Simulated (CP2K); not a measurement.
# AlGeNH4O (SMILES [NH2][GeH]1[O][AlH]1) at BLYP-D3(BJ)/DZVP-MOLOPT-SR-GTH (core potential), part 2 of 2

CP2K 2026.2. Earlier steps stand in the parts before.

## 3. The distorted shape

Input file mol.inp:

```
&GLOBAL
   PROJECT mol
   RUN_TYPE ENERGY
   PRINT_LEVEL MEDIUM
&END GLOBAL
&FORCE_EVAL
   METHOD Quickstep
   &DFT
      BASIS_SET_FILE_NAME BASIS_MOLOPT
      POTENTIAL_FILE_NAME GTH_POTENTIALS
      CHARGE 0
      MULTIPLICITY 1
      &QS
         METHOD GPW
         EPS_DEFAULT 1.0E-10
      &END QS
      &MGRID
         CUTOFF 400
         REL_CUTOFF 50
         NGRIDS 4
      &END MGRID
      &POISSON
         PERIODIC NONE
         POISSON_SOLVER MULTIPOLE
      &END POISSON
      &SCF
         SCF_GUESS ATOMIC
         EPS_SCF 1.0E-06
         MAX_SCF 150
         ADDED_MOS 5
         &DIAGONALIZATION
            ALGORITHM STANDARD
         &END DIAGONALIZATION
         &MIXING
            METHOD BROYDEN_MIXING
            ALPHA 0.4
            NBUFFER 8
         &END MIXING
      &END SCF
      &XC
         &XC_FUNCTIONAL BLYP
         &END XC_FUNCTIONAL
         &VDW_POTENTIAL
            POTENTIAL_TYPE PAIR_POTENTIAL
            &PAIR_POTENTIAL
               TYPE DFTD3(BJ)
               PARAMETER_FILE_NAME dftd3.dat
               REFERENCE_FUNCTIONAL BLYP
               R_CUTOFF 15
            &END PAIR_POTENTIAL
         &END VDW_POTENTIAL
      &END XC
      &PRINT
         &MOMENTS
            PERIODIC F
            REFERENCE COM
            MAX_MOMENT 1
         &END MOMENTS
         &MO ON
            ENERGIES T
            OCCUPATION_NUMBERS T
            NDIGITS 6
            &EACH
               QS_SCF 0
            &END EACH
            ADD_LAST NUMERIC
         &END MO
         &HIRSHFELD OFF
         &END HIRSHFELD
      &END PRINT
   &END DFT
   &SUBSYS
      &CELL
         ABC [angstrom] 9.9 13 10.2
         PERIODIC NONE
      &END CELL
      &COORD
         N     -1.169755     0.857386     0.465649
         Ge     0.070045    -0.472914     0.578149
         O      1.008445    -0.819014    -1.032251
         Al     0.262445    -2.329914    -0.817851
         H     -0.662600     2.276400     0.611900
         H     -1.851155     0.798186    -0.274851
         H      1.068845     0.038886     1.636649
         H      0.182645    -3.717114    -1.564351
      &END COORD
      &TOPOLOGY
         &CENTER_COORDINATES
         &END CENTER_COORDINATES
      &END TOPOLOGY
      &KIND N
         BASIS_SET DZVP-MOLOPT-SR-GTH-q5
         POTENTIAL GTH-BLYP-q5
      &END KIND
      &KIND Ge
         BASIS_SET DZVP-MOLOPT-SR-GTH-q4
         POTENTIAL GTH-BLYP-q4
      &END KIND
      &KIND O
         BASIS_SET DZVP-MOLOPT-SR-GTH-q6
         POTENTIAL GTH-BLYP-q6
      &END KIND
      &KIND Al
         BASIS_SET DZVP-MOLOPT-SR-GTH-q3
         POTENTIAL GTH-BLYP-q3
      &END KIND
      &KIND H
         BASIS_SET DZVP-MOLOPT-SR-GTH-q1
         POTENTIAL GTH-BLYP-q1
      &END KIND
   &END SUBSYS
&END FORCE_EVAL
```

The run is started by

```
$ OMP_NUM_THREADS=1 cp2k.psmp -i mol.inp > mol.out 2>&1
```

The log of the run:

```text
CP2K| version string:                                       CP2K version 2026.2
 CP2K| Input file name                                                   mol.inp

 GLOBAL| Basis set file name                                        BASIS_MOLOPT
 GLOBAL| Potential file name                                      GTH_POTENTIALS
 GLOBAL| Coordinate file name                                      __STD_INPUT__
 GLOBAL| Method name                                                        CP2K
 GLOBAL| Project name                                                        mol
 GLOBAL| Run type                                                         ENERGY
 GLOBAL| FFT library                                                       FFTW3
 GLOBAL| Diagonalization library                                       ScaLAPACK
 GLOBAL| Global print level                                               MEDIUM
 GLOBAL| Total number of message passing processes                             1
 GLOBAL| Number of threads for this process                                    1
 GLOBAL| CPU model name                                                  UNKNOWN

 CELL| Volume [angstrom^3]:                                          1312.740000
 CELL| Vector a [angstrom]:       9.900     0.000     0.000   |a| =     9.900000
 CELL| Vector b [angstrom]:       0.000    13.000     0.000   |b| =    13.000000
 CELL| Vector c [angstrom]:       0.000     0.000    10.200   |c| =    10.200000
 CELL| Angle (b,c), alpha [degree]:                                    90.000000
 CELL| Angle (a,c), beta  [degree]:                                    90.000000
 CELL| Angle (a,b), gamma [degree]:                                    90.000000
 CELL| Numerically orthorhombic:                                             YES
 CELL| Periodicity                                                          NONE

 GENERATE|  Preliminary Number of Bonds generated:                             0
 GENERATE|  Achieved consistency in connectivity generation.

 PW_GRID| Information for grid number                                          1
 PW_GRID| Cutoff [a.u.]                                                     18.8
 PW_GRID| spherical cutoff:                                                   NO
 PW_GRID|   Bounds   1              0      49                Points:          50
 PW_GRID|   Bounds   2              0      49                Points:          50
 PW_GRID|   Bounds   3              0      49                Points:          50
 PW_GRID| Volume element (a.u.^3)  0.7087E-01     Volume (a.u.^3)      8858.8087
 PW_GRID| Grid span                                                    HALFSPACE

 DFT| Spin restricted Kohn-Sham (RKS) calculation                            RKS
 DFT| Multiplicity                                                             1
 DFT| Number of spin states                                                    1
 DFT| Charge                                                                   0
 DFT| Self-interaction correction (SIC)                                       NO
 DFT| Cutoffs: density                                              1.000000E-10
 DFT|          gradient                                             1.000000E-10
 DFT|          tau                                                  1.000000E-10
 DFT|          cutoff_smoothing_range                               0.000000E+00
 DFT| XC density smoothing                                                  NONE
 DFT| XC derivatives                                                          PW

 FUNCTIONAL| BECKE88:
 FUNCTIONAL| LYP:

 vdW POTENTIAL|                                                   Pair Potential
 vdW POTENTIAL|          DFT-D3 (Version 3.1)
 vdW POTENTIAL|          Potential Form: S. Grimme et al, JCP 132: 154104 (2010)
 vdW POTENTIAL|          BJ Damping: S. Grimme et al, JCC 32: 1456 (2011)
 vdW POTENTIAL|          Cutoff Radius [Bohr]:                             28.35
 vdW POTENTIAL|          s6 Scaling Factor:                               1.0000
 vdW POTENTIAL|          a1 Damping Factor:                               0.4298
 vdW POTENTIAL|          s8 Scaling Factor:                               2.6996
 vdW POTENTIAL|          a2 Damping Factor:                               4.2359
 vdW POTENTIAL|          Cutoff for CN calculation:                   0.1000E-05

 QS| Method:                                                                 GPW
 QS| Density plane wave grid type                        NON-SPHERICAL FULLSPACE
 QS| Number of grid levels:                                                    4
 QS| Density cutoff [a.u.]:                                                200.0
 QS| Multi grid cutoff [a.u.]: 1) grid level                               200.0
 QS|                           2) grid level                                66.7
 QS|                           3) grid level                                22.2
 QS|                           4) grid level                                 7.4
 QS| Grid level progression factor:                                          3.0
 QS| Relative density cutoff [a.u.]:                                        25.0
 QS| Interaction thresholds: eps_pgf_orb:                                1.0E-05
 QS|                         eps_filter_matrix:                          0.0E+00
 QS|                         eps_core_charge:                            1.0E-12
 QS|                         eps_rho_gspace:                             1.0E-10
 QS|                         eps_rho_rspace:                             1.0E-10
 QS|                         eps_gvg_rspace:                             1.0E-05
[... 179 lines left out ...]
  Step     Update method      Time    Convergence         Total energy    Change
[... 1 line left out ...]
  Decoupling Energy:                                              -0.0000067287
[... 1 line left out ...]
  Decoupling Energy:                                              -0.0000099275
[... 1 line left out ...]
  Decoupling Energy:                                              -0.0000046420
[... 1 line left out ...]
  Decoupling Energy:                                               0.0000325923
[... 1 line left out ...]
  Decoupling Energy:                                               0.0000361018
[... 1 line left out ...]
  Decoupling Energy:                                               0.0000421517
[... 1 line left out ...]
  Decoupling Energy:                                               0.0000469402
[... 1 line left out ...]
  Decoupling Energy:                                               0.0000481672
[... 1 line left out ...]
  Decoupling Energy:                                               0.0000473883
[... 1 line left out ...]
  Decoupling Energy:                                               0.0000441808
[... 1 line left out ...]
  Decoupling Energy:                                               0.0000412409
[... 1 line left out ...]
  Decoupling Energy:                                               0.0000393356
[... 1 line left out ...]
  Decoupling Energy:                                               0.0000385598
[... 1 line left out ...]
  Decoupling Energy:                                               0.0000384085
[... 1 line left out ...]
  Decoupling Energy:                                               0.0000383415
[... 1 line left out ...]
  Decoupling Energy:                                               0.0000383089
[... 1 line left out ...]
  Decoupling Energy:                                               0.0000382959
[... 1 line left out ...]
  Decoupling Energy:                                               0.0000382824
[... 1 line left out ...]
  Decoupling Energy:                                               0.0000382732
[... 1 line left out ...]
  Decoupling Energy:                                               0.0000382652
[... 1 line left out ...]
  Decoupling Energy:                                               0.0000382586
[... 1 line left out ...]
  Decoupling Energy:                                               0.0000382547
[... 2 lines left out ...]
  *** SCF run converged in    22 steps ***

  Electronic density on regular grids:        -21.9999999994        0.0000000006
  Core density on regular grids:               21.9999999972       -0.0000000028
  Total charge density on r-space grids:       -0.0000000022
  Total charge density g-space grids:          -0.0000000022

  Overlap energy of the core charge distribution:               0.00000077637789
  Self energy of the core charge distribution:                -86.29322855477335
  Core Hamiltonian energy:                                     24.14859093448272
  Hartree energy:                                              37.22554561716638
  Exchange-correlation energy:                                 -9.22680679670275
  Dispersion energy:                                           -0.01301264549437

  Total energy:                                               -34.15891066894348

 MO| EIGENVALUES AND OCCUPATION NUMBERS
 MO|
 MO|  Index      Eigenvalue [a.u.]        Eigenvalue [eV]             Occupation
 MO|      1              -0.817636             -22.248995               2.000000
 MO|      2              -0.713575             -19.417360               2.000000
 MO|      3              -0.462916             -12.596589               2.000000
[... 12 lines of this table left out ...]
 MO|     16               0.062579               1.702854               0.000000
 MO| Sum:                                                              22.000000
 MO| E(Fermi):           -0.180051 a.u.         -4.899443 eV
 MO| Band gap:            0.111681 a.u.          3.039001 eV

 !-----------------------------------------------------------------------------!
                     Mulliken Population Analysis

 #  Atom  Element  Kind  Atomic population                           Net charge
       1     N        1          5.624235                             -0.624235
       2     Ge       2          3.384468                              0.615532
       3     O        3          6.590270                             -0.590270
[... 4 lines of this table left out ...]
       8     H        5          0.945567                              0.054433
 # Total charge                             22.000000                 -0.000000

 !-----------------------------------------------------------------------------!

 ELECTRIC/MAGNETIC MOMENTS
  Reference Point [Bohr]             10.24385225     12.24592746      9.71561340
  Charges
    Electronic=    -22.00000000    Core=    22.00000000    Total=    -0.00000000
  Dipoles are based on the traditional operator.
  Dipole moment [Debye]
    X= -0.7365844E+00 Y= -0.1120306E+01 Z=  0.1671488E+00  Total=      1.3511409

 ENERGY| Total FORCE_EVAL ( QS ) energy [hartree]            -34.158910668943484

 MEMORY| Estimated peak process memory [MiB]                                1744

 -------------------------------------------------------------------------------
 ----                             MULTIGRID INFO                            ----
 -------------------------------------------------------------------------------
 count for grid        1:          22300          cutoff [a.u.]          200.00
 count for grid        2:          12272          cutoff [a.u.]           66.67
 count for grid        3:           8441          cutoff [a.u.]           22.22
 count for grid        4:           2175          cutoff [a.u.]            7.41
 total gridlevel count  :          45188

 -------------------------------------------------------------------------------
 -                                                                             -
 -                                T I M I N G                                  -
 -                                                                             -
 -------------------------------------------------------------------------------
 SUBROUTINE                       CALLS  ASD         SELF TIME        TOTAL TIME
                                MAXIMUM       AVERAGE  MAXIMUM  AVERAGE  MAXIMUM
 CP2K                                 1  1.0    0.178    0.178   39.945   39.945
 qs_energies                          1  2.0    0.000    0.000   38.992   38.992
 scf_env_do_scf                       1  3.0    0.000    0.000   38.192   38.192
 scf_env_do_scf_inner_loop           22  4.0    0.002    0.002   38.192   38.192
 qs_ks_update_qs_env                 22  5.0    0.000    0.000   26.593   26.593
 rebuild_ks_matrix                   22  6.0    0.000    0.000   26.592   26.592
 qs_ks_build_kohn_sham_matrix        22  7.0    0.003    0.003   26.592   26.592
 fft_wrap_pw1pw2                    401 10.1    0.007    0.007   26.427   26.427
 fft_wrap_pw1pw2_200                266 11.4    2.808    2.808   25.703   25.703
 qs_vxc_create                       22  8.0    0.000    0.000   19.664   19.664
 xc_vxc_pw_create                    22  9.0    0.248    0.248   19.664   19.664
 fft3d_s                            402 12.1   14.373   14.373   14.381   14.381
 xc_pw_derive                       132 11.0    0.001    0.001   14.028   14.028
 xc_pw_divergence                    22 10.0    0.001    0.001   10.361   10.361
 xc_rho_set_and_dset_create          22 10.0    0.875    0.875    8.971    8.971
 -------------------------------------------------------------------------------

 -------------------------------------------------------------------------------
```

Wall time 41 s (1 thread of Arm Neoverse V1, shared host); peak memory 1.7 GiB.

## 4. What came out

The summary covers parts 1 to 2.

At BLYP-D3(BJ)/DZVP-MOLOPT-SR-GTH (core potential):

```
                                                         quantity          value
                                        first shape: total energy   -34.23548 Eh
                                       first shape: dipole moment         1.45 D
                                         first shape: HOMO energy       -4.86 eV
                                         first shape: LUMO energy       -1.69 eV
                                       first shape: HOMO–LUMO gap        3.18 eV
                                   first shape: dispersion energy  -31.86 kJ/mol
                                    distorted shape: total energy   -34.15891 Eh
                                   distorted shape: dipole moment         1.35 D
                                     distorted shape: HOMO energy       -4.90 eV
                                     distorted shape: LUMO energy       -1.86 eV
                                   distorted shape: HOMO–LUMO gap        3.04 eV
                               distorted shape: dispersion energy  -34.16 kJ/mol
energy change with the N1–H5 bond stretched from 1.009 to 1.514 Å       2.083 eV
```

In words: With the N1–H5 bond stretched from 1.009 to 1.514 Å the energy rises by 2.08 eV (201 kJ/mol). The first shape isn't relaxed at this level, so the change isn't measured from a minimum.
